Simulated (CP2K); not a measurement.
# CH3BOS (SMILES O=CBS) at GFN0-xTB

Aim: the energy difference between two shapes of CH3BOS at GFN0-xTB, from 2 runs. 

Program for the calculation: CP2K 2026.2.

5 further runs of the same task are left out: 5 set aside as unsound or not needed.

**1. The system as given**

CH3BOS has 7 atoms, charge 0, and is taken as a singlet. As SMILES, `O=CBS`. Geometry: relaxed at GFN2-xTB. This is one conformer, not always the lowest.

Bond lengths: O1–C2 1.211 Å, C2–B3 1.591 Å, B3–S4 1.754 Å, C2–H5 1.115 Å, B3–H6 1.165 Å, S4–H7 1.332 Å. Angles: O1–C2–B3 125.6°, C2–B3–S4 116.3°, O1–C2–H5 118.1°, B3–C2–H5 116.4°, C2–B3–H6 122.0°, S4–B3–H6 121.7°, B3–S4–H7 99.3°.

**2. Energy and forces at GFN0-xTB**

molecule.pdb

```
HETATM    1 O    MOL A   1      -1.658   1.585   0.123  1.00  0.00           O
HETATM    2 C    MOL A   1      -0.827   0.864  -0.384  1.00  0.00           C
HETATM    3 B    MOL A   1       0.136  -0.131   0.399  1.00  0.00           B
HETATM    4 S    MOL A   1       1.127  -1.191  -0.587  1.00  0.00           S
HETATM    5 H    MOL A   1      -0.720   0.886  -1.494  1.00  0.00           H
HETATM    6 H    MOL A   1       0.181  -0.159   1.563  1.00  0.00           H
HETATM    7 H    MOL A   1       1.760  -1.854   0.379  1.00  0.00           H
END
```

job.inp

```
&GLOBAL
 PROJECT_NAME job
 RUN_TYPE ENERGY_FORCE
 PRINT_LEVEL MEDIUM
&END GLOBAL

&FORCE_EVAL
 METHOD QS
 &DFT
  CHARGE 0
  MULTIPLICITY 1
  &QS
   METHOD XTB
   EPS_DEFAULT 1.0E-10
   &XTB
    GFN_TYPE 0
    CHECK_ATOMIC_CHARGES F
   &END XTB
  &END QS
  &POISSON
   PERIODIC NONE
   POISSON_SOLVER ANALYTIC
  &END POISSON
  ! SCF settings
  &SCF
   SCF_GUESS ATOMIC
   EPS_SCF 1.0E-06
   MAX_SCF 150
   ADDED_MOS 4
   &DIAGONALIZATION
    ALGORITHM STANDARD
   &END DIAGONALIZATION
   &MIXING
    METHOD DIRECT_P_MIXING
    ALPHA 0.4
   &END MIXING
  &END SCF
  ! extra output
  &PRINT
   &MOMENTS
    PERIODIC F
    REFERENCE COM
    MAX_MOMENT 1
   &END MOMENTS
   &MO ON
    ENERGIES T
    OCCUPATION_NUMBERS T
    NDIGITS 6
    &EACH
     QS_SCF 0
    &END EACH
    ADD_LAST NUMERIC
   &END MO
   &HIRSHFELD OFF
   &END HIRSHFELD
  &END PRINT
 &END DFT
 ! atoms, cell and kinds
 &SUBSYS
  &CELL
   ABC [angstrom] 19.4 19.4 19.1
   PERIODIC NONE
  &END CELL
  &TOPOLOGY
   COORD_FILE_NAME molecule.pdb
   COORD_FILE_FORMAT PDB
   CONN_FILE_FORMAT OFF
   &CENTER_COORDINATES
   &END CENTER_COORDINATES
  &END TOPOLOGY
 &END SUBSYS
 &PRINT
  &FORCES ON
  &END FORCES
 &END PRINT
&END FORCE_EVAL
```

The run is started by

```sh
$ OMP_NUM_THREADS=1 cp2k.psmp -i job.inp > job.out 2>&1
```

The log of the run:

```text
CP2K| version string:                                       CP2K version 2026.2
[...]
 GLOBAL| Method name                                                        CP2K
[...]
 GLOBAL| Run type                                                   ENERGY_FORCE
[...]
                             - Atoms:                                          7
[...]
                             - Spherical basis functions:                     27
[...]
 Number of electrons:                                                         22
[...]
 TB_DIPOLE| Moment [Debye]          1.48858344      -1.37180053       0.60350396
 TB_DIPOLE| Derivative [a.u.]       0.00000000       0.00000000       0.00000000
[...]
 ENERGY| Total FORCE_EVAL ( QS ) energy [hartree]            -11.610036882147792
 FORCES| Atomic forces [hartree/bohr]
 FORCES|   Atom     x               y               z               |f|
 FORCES|      1  6.16694620E-03 -5.92331639E-03  1.77138513E-03   8.73239416E-03
 FORCES|      2  6.67220214E-03 -7.43076129E-03  1.27807247E-02   1.62197848E-02
 FORCES|      3 -1.16647175E-02  1.14614838E-02 -1.98486813E-02   2.57177253E-02
 FORCES|      4 -2.13860773E-03  2.46311472E-03  4.02838974E-03   5.18348349E-03
 FORCES|      5  2.75024316E-03 -2.46905261E-03 -2.47862082E-03   4.45012578E-03
 FORCES|      6 -7.96378447E-04  8.91165944E-04  4.84109140E-03   4.98643774E-03
 FORCES|      7 -9.89687787E-04  1.00736580E-03 -1.09428892E-03   1.78654303E-03
 FORCES| Sum     6.31005664E-17  8.67361738E-18  1.65015571E-16
 FORCES| Total atomic force                                       1.76881462E-16
[...]
```

Wall time 0.4 s (1 thread of Arm Neoverse N1, shared host); peak memory 0.14 GiB.

**3. The distorted shape**

molecule.pdb

```
HETATM    1 O    MOL A   1      -1.666   1.568   0.115  1.00  0.00           O
HETATM    2 C    MOL A   1      -0.832   0.846  -0.390  1.00  0.00           C
HETATM    3 B    MOL A   1       0.126  -0.113   0.386  1.00  0.00           B
HETATM    4 S    MOL A   1       1.128  -1.143  -0.582  1.00  0.00           S
HETATM    5 H    MOL A   1      -0.739   0.875  -1.519  1.00  0.00           H
HETATM    6 H    MOL A   1       0.167  -0.189   1.533  1.00  0.00           H
HETATM    7 H    MOL A   1       1.774  -1.863   0.404  1.00  0.00           H
END
```

mol.inp

```
&GLOBAL
  PROJECT_NAME mol
  RUN_TYPE ENERGY_FORCE
  PRINT_LEVEL MEDIUM
&END GLOBAL

&FORCE_EVAL
  METHOD Quickstep
  &DFT
    CHARGE 0
    MULTIPLICITY 1
    &QS
      METHOD XTB
      EPS_DEFAULT 1.0E-10
      &XTB
        GFN_TYPE 0
        CHECK_ATOMIC_CHARGES F
      &END XTB
    &END QS
    &POISSON
      PERIODIC NONE
      POISSON_SOLVER ANALYTIC
    &END POISSON
    &SCF
      SCF_GUESS ATOMIC
      EPS_SCF 1.0E-06
      MAX_SCF 150
      ADDED_MOS 4
      &DIAGONALIZATION
        ALGORITHM STANDARD
      &END DIAGONALIZATION
      &MIXING
        METHOD DIRECT_P_MIXING
        ALPHA 0.4
      &END MIXING
    &END SCF
    &PRINT
      &MOMENTS
        PERIODIC F
        REFERENCE COM
        MAX_MOMENT 1
      &END MOMENTS
      &MO ON
        ENERGIES T
        OCCUPATION_NUMBERS T
        NDIGITS 6
        &EACH
          QS_SCF 0
        &END EACH
        ADD_LAST NUMERIC
      &END MO
      &HIRSHFELD OFF
      &END HIRSHFELD
    &END PRINT
  &END DFT
  &SUBSYS
    &CELL
      ABC [angstrom] 19.4 19.4 19.1
      PERIODIC NONE
    &END CELL
    &TOPOLOGY
      COORD_FILE_NAME molecule.pdb
      COORD_FILE_FORMAT PDB
      CONN_FILE_FORMAT OFF
      &CENTER_COORDINATES
      &END CENTER_COORDINATES
    &END TOPOLOGY
  &END SUBSYS
  &PRINT
    &FORCES ON
    &END FORCES
  &END PRINT
&END FORCE_EVAL
```

The run is started by

```sh
$ OMP_NUM_THREADS=1 cp2k.psmp -i mol.inp -o mol.out
```

The log of the run:

```text
CP2K| version string:                                       CP2K version 2026.2
[...]
 GLOBAL| Method name                                                        CP2K
[...]
 GLOBAL| Run type                                                   ENERGY_FORCE
[...]
                             - Atoms:                                          7
[...]
                             - Spherical basis functions:                     27
[...]
 Number of electrons:                                                         22
[...]
 TB_DIPOLE| Moment [Debye]          1.50417802      -1.33670928       0.54406483
 TB_DIPOLE| Derivative [a.u.]       0.00000000       0.00000000       0.00000000
[...]
 ENERGY| Total FORCE_EVAL ( QS ) energy [hartree]            -11.609236226999803
 FORCES| Atomic forces [hartree/bohr]
 FORCES|   Atom     x               y               z               |f|
 FORCES|      1  7.19114263E-03 -7.21786432E-03  1.08646138E-03   1.02464870E-02
 FORCES|      2 -4.38789637E-03  6.56719202E-03 -7.82900380E-05   7.89859322E-03
 FORCES|      3 -6.82997431E-03  4.79183938E-03 -1.44624808E-02   1.66965153E-02
 FORCES|      4  1.26496528E-02 -1.35046388E-02  8.02248697E-03   2.01680263E-02
 FORCES|      5  2.91545594E-03 -3.83141355E-03  5.58060748E-03   7.37039978E-03
 FORCES|      6 -2.46279662E-03  2.71913350E-03  1.27099936E-02   1.32288696E-02
 FORCES|      7 -9.07558413E-03  1.04757518E-02 -1.28587786E-02   1.89065012E-02
 FORCES| Sum     9.71445147E-17 -4.16333634E-17 -1.21430643E-16
 FORCES| Total atomic force                                       1.60983834E-16
[...]
```

It took 0.38 s on 1 thread of Arm Neoverse N1, shared host; peak memory 0.14 GiB.

**4. Results**

Level: GFN0-xTB.

| quantity | value |
| --- | --- |
| first shape: total energy | -11.61004 Eh |
| first shape: dipole moment (from atomic charges alone) | 2.11 D |
| first shape: HOMO energy | -10.53 eV |
| first shape: LUMO energy | -8.37 eV |
| first shape: HOMO–LUMO gap | 2.17 eV |
| first shape: dispersion energy | -3.86 kJ/mol |
| first shape: largest force on an atom | 1.322 eV/Å |
| distorted shape: total energy | -11.60924 Eh |
| distorted shape: dipole moment (from atomic charges alone) | 2.08 D |
| distorted shape: HOMO energy | -10.57 eV |
| distorted shape: LUMO energy | -8.41 eV |
| distorted shape: HOMO–LUMO gap | 2.17 eV |
| distorted shape: dispersion energy | -3.87 kJ/mol |
| distorted shape: largest force on an atom | 1.037 eV/Å |
| energy change with the atoms displaced | 0.022 eV |

**Reading.** With the atoms displaced the energy rises by 0.02 eV (0.5 kcal/mol). The first shape isn't relaxed at this level, so the change isn't measured from a minimum. The largest force (first shape) is 1.32 eV/Å: the shape isn't a stationary point for this species at this level. The dipole (first shape) comes from point charges on the atoms alone, without atomic dipoles, so it is partial. The dipole (distorted shape) comes from point charges on the atoms alone, without atomic dipoles, so it is partial.
